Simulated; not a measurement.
# TiBe2: the cost of one run

Computed with an electronic-structure code (reference: DFT r2SCAN, plane waves, PAW, scalar-relativistic, no spin polarisation, unless a step's input says otherwise).

### 1 The starting structure

It takes space group P4_2/mnm (No. 136, tetragonal). The conventional cell has a = 4.635 Å, b = 4.635 Å, c = 3.137 Å, α = 90.00°, β = 90.00°, γ = 90.00°. Around Ti (site symmetry mmm) lie 6 Be at 2.00 to 2.02 Å. Be (site symmetry m2m) has 3 Ti at 2.00 to 2.02 Å as nearest neighbours.

Structure file:

```xyz
6
Lattice="4.6353 0.0000 0.0000 0.0000 4.6353 0.0000 0.0000 0.0000 3.1368" Properties=species:S:1:pos:R:3 pbc="T T T"
Ti    0.0000    0.0000    0.0000
Ti    2.3177    2.3177    1.5684
Be    1.4147    1.4147    0.0000
Be    0.9030    3.7324    1.5684
Be    3.2206    3.2206    0.0000
Be    3.7324    0.9030    1.5684
```

### 2 Baseline

The input, input.yaml:

```yaml
crystal:
  lattice:
    - [4.6353399, 0.0, 0.0]
    - [0.0, 4.6353399, 0.0]
    - [0.0, 0.0, 3.13675672]
  atoms:
    - { symbol: Ti, position: [0.0, 0.0, 0.0] }
    - { symbol: Ti, position: [0.5, 0.5, 0.5] }
    - { symbol: Be, position: [0.3052, 0.3052, 0.0] }
    - { symbol: Be, position: [0.1948, 0.8052, 0.5] }
    - { symbol: Be, position: [0.6948, 0.6948, 0.0] }
    - { symbol: Be, position: [0.8052, 0.1948, 0.5] }
  symmetry: { tolerance: 0.0003 }
kpoints:
  mp_grid: { grid: [4, 4, 6], shift: [0, 0, 0] }
magnetization:
  spin_polarized: false
scf:
  occupations: { method: fermi_dirac }
hamiltonian:
  pseudopotentials: { kind: paw }
  xc: r2scan
basis:
  ecutwfc: 500
output:
  forces: true
  stress: true
  eigenvalues: true
```

The run is started by

```
$ dft run input.yaml --threads 1 --pin off --max-ram 2560MiB --backend cpu --events-out ev --progress --plain --runs-dir out
```

**Question.** How long does this run take on 1 thread of Intel Xeon Platinum 8488C (Sapphire Rapids), shared host, and how much memory does it need?

About 5.9 s, with a peak of 0.55 GiB.
